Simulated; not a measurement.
**Zr5Ti11: levels at named points**

Aim: the gap, band edges and levels at named points of Zr5Ti11.

Computed with an electronic-structure code (DFT PBEsol, scalar-relativistic, plane waves, PAW, unless a step's input says otherwise).

That is the level of the relaxation; later steps name their own.

### 1 The structure to begin with

The structure is triclinic, space group P1 (No. 1). The conventional cell has a = 6.079 Å, b = 6.079 Å, c = 9.644 Å, α = 90.00°, β = 90.00°, γ = 120.00°. Around Ti (site symmetry 1) lie 7 Ti at 2.98 to 3.04 Å and 5 Zr at 2.98 to 3.04 Å. Around Ti (site symmetry 1) lie 11 Ti at 2.98 to 3.04 Å and 1 Zr at 2.98 Å. Zr (site symmetry 1) has 7 Ti at 2.98 to 3.04 Å and 5 Zr at 2.98 to 3.04 Å as nearest neighbours. Ti (site symmetry 1) has 9 Ti at 2.98 to 3.04 Å and 3 Zr at 2.98 Å as nearest neighbours. Around Ti (site symmetry 1) lie 5 Ti at 2.98 to 3.04 Å and 7 Zr at 2.98 to 3.04 Å. Zr (site symmetry 1) has 4 Zr at 2.98 to 3.04 Å and 8 Ti at 2.98 to 3.04 Å as nearest neighbours. Ti (site symmetry 1) has 2 Zr at 2.98 Å and 10 Ti at 2.98 to 3.04 Å as nearest neighbours. Only part of the 16 independent sites is listed.

Coordinates:

```
Ti Zr
1.0
    -3.03941   -5.26442    0.00000
     6.07882    0.00000    0.00000
     0.00000    0.00000    9.64369
Ti Zr
11 5
Direct
  0.16667 0.83333 0.12500
  0.16667 0.83333 0.62500
  0.16667 0.33333 0.62500
  0.66667 0.83333 0.12500
  0.66667 0.83333 0.62500
  0.66667 0.33333 0.62500
  0.33333 0.16667 0.37500
  0.33333 0.16667 0.87500
  0.33333 0.66667 0.37500
  0.83333 0.66667 0.37500
  0.83333 0.66667 0.87500
  0.16667 0.33333 0.12500
  0.66667 0.33333 0.12500
  0.33333 0.66667 0.87500
  0.83333 0.16667 0.37500
  0.83333 0.16667 0.87500
```

### 2 A first look at the start

Input file input.yaml:

```yaml
crystal:
  lattice:
    - [-3.03941187, -5.26441578, 0.0]
    - [6.07882373, 0.0, 0.0]
    - [0.0, 0.0, 9.64369324]
  atoms:
    - { symbol: Ti, position: [0.16666667, 0.83333333, 0.125] }
    - { symbol: Ti, position: [0.16666667, 0.83333333, 0.625] }
    - { symbol: Zr, position: [0.16666667, 0.33333333, 0.125] }
    - { symbol: Ti, position: [0.16666667, 0.33333333, 0.625] }
    - { symbol: Ti, position: [0.66666667, 0.83333333, 0.125] }
    - { symbol: Ti, position: [0.66666667, 0.83333333, 0.625] }
    - { symbol: Zr, position: [0.66666667, 0.33333333, 0.125] }
    - { symbol: Ti, position: [0.66666667, 0.33333333, 0.625] }
    - { symbol: Ti, position: [0.33333333, 0.16666667, 0.375] }
    - { symbol: Ti, position: [0.33333333, 0.16666667, 0.875] }
    - { symbol: Ti, position: [0.33333333, 0.66666667, 0.375] }
    - { symbol: Zr, position: [0.33333333, 0.66666667, 0.875] }
    - { symbol: Zr, position: [0.83333333, 0.16666667, 0.375] }
    - { symbol: Zr, position: [0.83333333, 0.16666667, 0.875] }
    - { symbol: Ti, position: [0.83333333, 0.66666667, 0.375] }
    - { symbol: Ti, position: [0.83333333, 0.66666667, 0.875] }
basis:
  ecutwfc: 420
kpoints:
  mp_grid: { grid: [3, 3, 2] }
hamiltonian:
  xc: pbesol
scf:
  occupations: { method: gaussian, width: 0.1 }
output:
  forces: true
  stress: true
  eigenvalues: true
```

Started as:

```sh
$ dft run input.yaml --threads 4 --pin off --max-ram 10240MiB --backend cpu --events-out ev --progress --plain --runs-dir out
```

The program printed (excerpt; [...] marks lines left out):

```text
Warning: RAYON_NUM_THREADS=4 ignored (pool sized by the plan → 4); use --threads N
[...]
Pseudopotentials: kind: paw
Pseudopotential: Ti, paw, valence charge 12, recommended cutoff 420 eV (normal), Ti.paw
Pseudopotential: Zr, paw, valence charge 12, recommended cutoff 420 eV (normal), Zr.paw
Functional definition: PBEsol
[...]
Crystal: 16 atoms, lattice volume = 308.612 Å³
Basis set: ecut = 420 eV, 5979 PW (Γ), exchange–correlation on 90×90×144 points (8 copies of the dense FFT grid, shifted against one another)
Bands: 116, of which v1, the nominal top of the filled ones, is band 96 counted from 1 (95 counted from 0)
Symmetry: 1 space group operations
Space group: P1 (ITA 1), of the structure as read, at distance tolerance 6.8e-5 Å
k-points: 10 of 18 (time reversal used)
[...]
SCF iter   1: F=—  HF=-47854.895174 eV  |F-HF|=—  |Δ(HF+E_count)|=         —  Δρ=1.46e-2  dr2=4.17e0  ethr=1.77e-3  ⟨swp⟩=7.4  Hψ=4853  notcnv=0
[...]
SCF iter   8: F=-47854.765615 eV  HF=-47854.765615 eV  |F-HF|=1.42e-8  |Δ(HF+E_count)|=   1.66e-8  Δρ=1.48e-6  dr2=1.76e-8  ethr=5.21e-11  ⟨swp⟩=9.7  Hψ=3994  notcnv=0
[...]
SCF converged after 8 iterations
Free energy (F): -47854.765615 eV
[...]
E sigma→0 (E₀):  -47854.704650 eV
Entropy (-TS):   -0.121930 eV (-7.621 meV/atom)
Fermi energy:    13.459111 eV
[...]
--- Forces (eV/Å), atoms counted from 1 ---
  atom   1  Ti     0.29653148     0.04633798     0.28189826
  atom   2  Ti     0.15660413     0.11138035    -0.27357341
  atom   3  Zr    -0.35285148    -0.34980204     0.31907749
  atom   4  Ti    -0.16993970    -0.33193268    -0.25392461
  atom   5  Ti    -0.27164730    -0.05368018     0.24584902
  atom   6  Ti    -0.36924145     0.01140224    -0.25142255
  atom   7  Zr     0.36658505     0.34658760    -0.03603192
  atom   8  Ti     0.39511777     0.20398583     0.01000200
[...]
--- Stress (GPa, compression-positive) ---
       -4.408536      -0.030108      -0.023729
       -0.030108      -4.030576       0.029580
       -0.023729       0.029580      -3.210695
  P = ⅓ Tr σ = -3.8833 GPa (-38.833 kbar)
--- Band table (eV; the first three rows and the last of 10) ---
[...]
```

It took 11 s on 4 threads of Arm Neoverse V1, shared host; peak memory 1.1 GiB.

Read-out: pressure -3.9 GPa, largest force 0.76 eV/Å, gap on this mesh none (metal). Stress or forces are large, so a loose relaxation on a coarse mesh comes first.

### 3 Coarse relaxation

input.yaml, as its differences from that of step 2:

```diff
@@ -25,3 +25,3 @@
 kpoints:
-  mp_grid: { grid: [3, 3, 2] }
+  mp_grid: { grid: [6, 6, 2] }
 hamiltonian:
@@ -34 +34,6 @@
   eigenvalues: true
+relax:
+  adjacent_minimum: "off"
+  f_tol: 0.05
+  max_steps: 80
+  cell: { stress_tol: 0.5 }
```

Started as:

```sh
$ dft run input.yaml --threads 4 --pin off --max-ram 10240MiB --backend cpu --events-out ev --progress --plain --runs-dir out
```

The program printed:

```text
Warning: RAYON_NUM_THREADS=4 ignored (pool sized by the plan → 4); use --threads N
Engine: dft, aarch64-unknown-linux-gnu
Pseudopotentials: kind: paw
Pseudopotential: Ti, paw, valence charge 12, recommended cutoff 420 eV (normal), Ti.paw
Pseudopotential: Zr, paw, valence charge 12, recommended cutoff 420 eV (normal), Zr.paw
Functional definition: PBEsol
  exchange = pbesol_x
  correlation = pbesol_c
Crystal: 16 atoms, lattice volume = 308.612 Å³
Basis set: ecut = 420 eV, 5979 PW (Γ), exchange–correlation on 90×90×144 points (8 copies of the dense FFT grid, shifted against one another)
Bands: 116, of which v1, the nominal top of the filled ones, is band 96 counted from 1 (95 counted from 0)
Symmetry: 1 space group operations
Space group: P1 (ITA 1), of the structure as read, at distance tolerance 6.8e-5 Å
k-points: 40 of 72 (time reversal used)
Non-local potential: Ti, projectors of the file, l = 0: 3, l = 1: 2, l = 2: 3, l = 3: 1
Non-local potential: Zr, projectors of the file, l = 0: 3, l = 1: 2, l = 2: 2, l = 3: 2
PAW form: soft (Blöchl's): semilocal exchange-correlation on the pseudo side does not see the compensation charge
PAW frozen core: Ti, regenerated for the run's functional, and the local potential with it (the file was generated under x = pbe(κ = 0.804, μ = 0.2195149727645171), c = pbe(β = 0.06672455060314922))
PAW frozen core: Zr, regenerated for the run's functional, and the local potential with it (the file was generated under x = pbe(κ = 0.804, μ = 0.2195149727645171), c = pbe(β = 0.06672455060314922))
PAW one-centre angular grid: Ti, 590 points (default); XC on 64 Gauss nodes
PAW one-centre angular grid: Zr, 590 points (default); XC on 64 Gauss nodes
Initial density: superposition of atomic densities (neutral atoms: chi_scale 0, normalization atom), corrected by the library's trained network
Initial wavefunctions: pseudopotential atomic-orbital guess
Functional: x = pbesol(κ = 0.804, μ = 0.12345679012345678), c = pbesol(β = 0.046)
SCF iter   1: F=—  HF=-47854.993002 eV  |F-HF|=—  |Δ(HF+E_count)|=         —  Δρ=1.37e-2  dr2=3.43e0  ethr=1.77e-3  ⟨swp⟩=6.7  Hψ=18604  notcnv=0
preconditioner: auto → Kerker (q_TF=auto, 2.521 Å⁻¹)  [metal: Δε(μ)=0.002 eV  Ē_g=2.390 eV  σ=0.100 eV  W_gap=0.01  n_scr=96 (ndim 8)  ℏωp=16.9 eV  f_vac=0.000  D(μ)=16.83/eV (n_scr^D=146)]
SCF iter   2: F=—  HF=-47854.886465 eV  |F-HF|=—  |Δ(HF+E_count)|=   1.07e-1  Δρ=5.51e-3  dr2=5.59e-1  ethr=1.77e-3  ⟨swp⟩=2.0  Hψ=5829  notcnv=0  defer=132
SCF iter   3: F=—  HF=-47854.866618 eV  |F-HF|=—  |Δ(HF+E_count)|=   1.98e-2  Δρ=9.22e-4  dr2=2.31e-3  ethr=2.91e-4  ⟨swp⟩=1.4  Hψ=4504  notcnv=0  defer=178
SCF iter   4: F=—  HF=-47854.866665 eV  |F-HF|=—  |Δ(HF+E_count)|=   4.77e-5  Δρ=2.35e-4  dr2=3.67e-4  ethr=1.20e-6  ⟨swp⟩=2.0  Hψ=5794  notcnv=0  defer=178
SCF iter   5: F=—  HF=-47854.866628 eV  |F-HF|=—  |Δ(HF+E_count)|=   3.77e-5  Δρ=5.79e-5  dr2=1.76e-5  ethr=1.91e-7  ⟨swp⟩=2.0  Hψ=6121  notcnv=0  defer=178
SCF iter   6: F=—  HF=-47854.866900 eV  |F-HF|=—  |Δ(HF+E_count)|=   2.72e-4  Δρ=1.57e-5  dr2=6.79e-7  ethr=9.18e-9  ⟨swp⟩=2.0  Hψ=8006  notcnv=0  defer=179
SCF iter   7: F=-47854.866899 eV  HF=-47854.866900 eV  |F-HF|=8.18e-8  |Δ(HF+E_count)|=   1.06e-7  Δρ=4.32e-6  dr2=9.47e-8  ethr=5.21e-11  ⟨swp⟩=10.0  Hψ=19884  notcnv=0
SCF 1 converged in 7 iterations: F = -47854.866899 eV  dr2 = 9.47e-8
relax step   1: F+E_penalty+E_count = -47854.86689945 eV  Δ(F+E_penalty+E_count) = +0.000e0 eV  max|allowed force component| = 6.756e-1 eV/Å  Δτ_max = 0.0000 Å  P = -3.727 GPa  Ω = 308.612 Å³  (7 SCF iters, dr2 threshold 1.00e-7 eV, accepted)
[... 13 lines left out ...]
relax step   2: F+E_penalty+E_count = -47854.84262566 eV  Δ(F+E_penalty+E_count) = +2.427e-2 eV  max|allowed force component| = 8.994e-1 eV/Å  Δτ_max = 0.1907 Å  P = +5.662 GPa  Ω = 283.516 Å³  energy of the carried Pulay correction = +1.954e-3 eV  (7 SCF iters, dr2 threshold 1.60e-6 eV, rejected (line search))
[... 12 lines left out ...]
relax step   3: F+E_penalty+E_count = -47855.25989786 eV  Δ(F+E_penalty+E_count) = -3.930e-1 eV  max|allowed force component| = 1.576e-1 eV/Å  Δτ_max = 0.0930 Å  P = -0.554 GPa  Ω = 298.402 Å³  energy of the carried Pulay correction = +7.755e-4 eV  (8 SCF iters, accepted)
[... 11 lines left out ...]
relax step   4: F+E_penalty+E_count = -47855.27783932 eV  Δ(F+E_penalty+E_count) = -1.794e-2 eV  max|allowed force component| = 2.186e-2 eV/Å  Δτ_max = 0.0282 Å  P = -0.067 GPa  Ω = 297.064 Å³  energy of the carried Pulay correction = +8.790e-4 eV  (6 SCF iters, dr2 threshold 1.55e-6 eV, accepted)
[... 15 lines left out ...]
relax step   5: F+E_penalty+E_count = -47855.27699824 eV  Δ(F+E_penalty+E_count) = +8.411e-4 eV  max|allowed force component| = 2.201e-2 eV/Å  Δτ_max = 0.0000 Å  P = -0.066 GPa  Ω = 297.064 Å³  stress off target by 1.26e-1 GPa  SCF on the basis re-selected at this cell (its energy is not comparable with the rows above)  (6 SCF iters)
basis re-selected at this cell: Δ(F+E_penalty+E_count) = +8.411e-4 eV, ΔP = +0.001 GPa vs the last step (what re-selecting the basis moved, of the pressure what is left beyond the Pulay correction that the steps carried, after the strain that the cell walked since its last selection, with what the two solves' SCF thresholds leave and, on support functions, any second-order correction that the steps lacked; it is no measure of the basis error at this ecutwfc). The dense FFT grid was sized anew with the basis: this SCF ran on 45×45×64 points, the steps before it on 45×45×72, so part of this shift can come from that change (see relax.cell in the input reference). This SCF's stress stands 1.26e-1 GPa from its target on what of the cell is left free (relax.cell.stress_tol is 5.00e-1 GPa) and its largest allowed force component is 2.20e-2 eV/Å (relax.f_tol is 5.00e-2 eV/Å): within both
SCF converged after 6 iterations
Free energy (F): -47855.276998 eV
Harris-Foulkes:  -47855.276998 eV  (|F-HF|=0.00e0)
Internal energy: -47855.184890 eV  (E = F + TS)
E sigma→0 (E₀):  -47855.230944 eV
Entropy (-TS):   -0.092109 eV (-5.757 meV/atom)
Fermi energy:    14.031640 eV
--- Per-component energies (eV) ---
  E_band       = -2106.760884
  E_kinetic    = 4670.230862
  E_local      = -12039.542169  (includes V_loc(G=0)·N_el)
  E_nonlocal   = 517.295650
  E_hartree    = 4661.102250
  E_xc         = -1868.483820
  E_vxc        = -2291.610611  (∫ρ·V_xc dr)
  E_paw        = -25749.339301  (= ΣΔE_a)
  E_vpaw       = -2285.340474  (= ΣTr[D̂ρ^β])
  E_aug_tail   = 0.001411  (compensation charges beyond the density's cutoff)
  E_ewald      = -18048.811602
  E_core_change = 2.361830  (= ΣΔE_core)
  E_smearing   = -0.092109  (= −TS)
  E_closure    = 0.000000  (closes the sum)
  Σ components = -47855.276998   (vs F -47855.276998, Δ=0.00e0)
--- Forces (eV/Å), atoms counted from 1 ---
  atom   1  Ti    -0.00003232     0.00363494     0.00258670
  atom   2  Ti     0.00639830     0.01113178     0.00078132
  atom   3  Zr    -0.00121045     0.00646996     0.00075697
  atom   4  Ti     0.00400417    -0.00890942    -0.00468111
  atom   5  Ti     0.01426689     0.00622278     0.00863463
  atom   6  Ti    -0.01258851     0.00521378    -0.00145383
  atom   7  Zr    -0.00535437    -0.00411555    -0.00914965
  atom   8  Ti     0.01942833     0.01712706     0.00436339
  atom   9  Ti     0.00588816    -0.00771589     0.00315515
  atom  10  Ti     0.00254799     0.00060572    -0.01252920
  atom  11  Ti    -0.00935432    -0.01535758     0.01457951
  atom  12  Zr    -0.00874449     0.00281224     0.02200654
  atom  13  Zr     0.00199148    -0.00083249    -0.00878311
  atom  14  Zr    -0.01109151    -0.01560444    -0.02103976
  atom  15  Ti    -0.00233441     0.00330132     0.00236623
  atom  16  Ti    -0.00381443    -0.00398401    -0.00159369
  max |Σ_I F_I| component: 5.07e-7 eV/Å
--- Stress (GPa, compression-positive) ---
       -0.124485      -0.000008      -0.013027
       -0.000008      -0.074934      -0.040168
       -0.013027      -0.040168       0.001244
  P = ⅓ Tr σ = -0.0661 GPa (-0.661 kbar)
--- Band table (eV; the first three rows and the last of 40) ---
  k-point 0: bands = ["-42.5728", "-42.5246", "-42.5117", "-42.4954", "-42.4889", "-42.4854", "-42.4836", "-42.4767", "-42.4763", "-42.4581", "-42.4525", "-34.2515", "-34.1927", "-34.1439", "-34.1171", "-34.0952", "-19.1930", "-19.1512", "-19.1445", "-19.1285", "-19.1020", "-19.0634", "-19.0592", "-19.0279", "-18.9830", "-18.9803", "-18.9299", "-18.9241", "-18.9155", "-18.8958", "-18.8912", "-18.8569", "-18.8381", "-18.8221", "-18.8009", "-18.7833", "-18.7800", "-18.7720", "-18.7664", "-18.7603", "-18.7537", "-18.7354", "-18.7106", "-18.6930", "-18.6905", "-18.6874", "-18.6795", "-18.6374", "-18.6336", "-12.8615", "-12.8146", "-12.6307", "-12.4759", "-12.4056", "-12.3480", "-12.3136", "-12.2652", "-12.2396", "-12.1889", "-12.1552", "-12.0920", "-12.0481", "-11.8485", "-11.8251", "7.9786", "9.7998", "9.8388", "10.9493", "11.0365", "11.1328", "11.2182", "11.2555", "11.3235", "11.3409", "11.3905", "11.5435", "11.6091", "11.6778", "11.8544", "11.8673", "11.8939", "12.0169", "12.1053", "13.0353", "13.0513", "13.0664", "13.0771", "13.1012", "13.1265", "13.4981", "13.6285", "13.7753", "14.0386", "14.0782", "14.4453", "14.4584", "14.4974", "14.5336", "14.5842", "14.6394", "14.6677", "14.6737", "14.6897", "14.7787", "14.8165", "14.8599", "14.9537", "15.2111", "15.2228", "15.2771", "15.3044", "15.3292", "15.3549", "15.3827", "15.4585", "15.5127"]
[... 3 lines left out ...]
--- Relaxed structure (4 steps of the walk, 3 accepted, 1 SCFs on fresh bases) ---
  F+E_penalty+E_count = -47855.27699824 eV   max|allowed force component| = 2.201e-2 eV/Å   (the final SCF, on the basis selected at the relaxed cell)
  cell:  # Å, volume = 297.0643 Å³
    - [-2.991911134690239, -5.197955657337116, -0.0058122932604470455]
    - [5.989875397459363, -0.0034947808116900275, 0.0010525448777205762]
    - [0.00166980000949469, 0.009683270734228833, 9.537944883824341]
  atoms:
    - { symbol: Ti, position: [0.16402040035143406, 0.8372963300893371, 0.131589063720333] }
    - { symbol: Ti, position: [0.16286952608478122, 0.8331931492811961, 0.6204136764791799] }
    - { symbol: Zr, position: [0.16786154126835529, 0.3297495086963226, 0.12962004703925412] }
    - { symbol: Ti, position: [0.17790011618326634, 0.33771443973450815, 0.6203090477518323] }
    - { symbol: Ti, position: [0.6683938986166388, 0.8317648940560187, 0.1299871613647416] }
    - { symbol: Ti, position: [0.6638007847345653, 0.8212798453883122, 0.6206992609880091] }
    - { symbol: Zr, position: [0.6609826346912715, 0.332979533667839, 0.12374500755604563] }
    - { symbol: Ti, position: [0.6619350107024974, 0.341752435870284, 0.6245435616578837] }
    - { symbol: Ti, position: [0.3343982231409126, 0.16474795903514908, 0.3843491006980405] }
    - { symbol: Ti, position: [0.3288972650272095, 0.16264940865468686, 0.8646349861551413] }
    - { symbol: Ti, position: [0.3358738025168772, 0.6695268394957035, 0.3807008343759012] }
    - { symbol: Zr, position: [0.33698979842335375, 0.6701205280731111, 0.8712936654372345] }
    - { symbol: Zr, position: [0.8302019446591845, 0.16356149741016898, 0.3850264712423021] }
    - { symbol: Zr, position: [0.835573604061011, 0.16288088326908617, 0.8636903120505276] }
    - { symbol: Ti, position: [0.8314594172909816, 0.6659321995957439, 0.379705174470847] }
    - { symbol: Ti, position: [0.8388420322476606, 0.6748505476825326, 0.8696926290127268] }
```

It took 4.6 min on 4 threads of Arm Neoverse V1, shared host; peak memory 1.8 GiB.

Relaxation path:

| step | energy from step 1 (eV/cell) | largest force component (eV/Å) | pressure (GPa) | volume (Å³) |
| --- | --- | --- | --- | --- |
| 1 | 0.0000 | 0.6756 | -3.73 | 308.61 |
| 2 | 0.0243 | 0.8994 | 5.66 | 283.52 |
| 3 | -0.3930 | 0.1576 | -0.55 | 298.40 |
| 4 | -0.4109 | 0.0219 | -0.07 | 297.06 |
| 5 | -0.4101 | 0.0220 | -0.07 | 297.06 |

Step 1 is the start. Step 5 repeats the geometry before it on a plane-wave basis chosen anew for that cell, so its energy need not be comparable with the rows above. Step 2 was tried and not accepted.

|  | before | after | change |
| --- | --- | --- | --- |
| a (Å) | 6.079 | 5.998 | -1.3 % |
| b (Å) | 6.079 | 5.990 | -1.5 % |
| c (Å) | 9.644 | 9.538 | -1.1 % |
| α (°) | 90.00 | 89.98 | 0.0 % |
| β (°) | 90.00 | 90.11 | +0.1 % |
| γ (°) | 120.00 | 119.89 | -0.1 % |
| volume (Å³/atom) | 19.29 | 18.57 | -3.7 % |
| shortest distance (Å) | 2.982 | 2.828 | -5.2 % |
| space group (0.01 Å) | P1 | P1 | same |

[end of part 1 of 2]
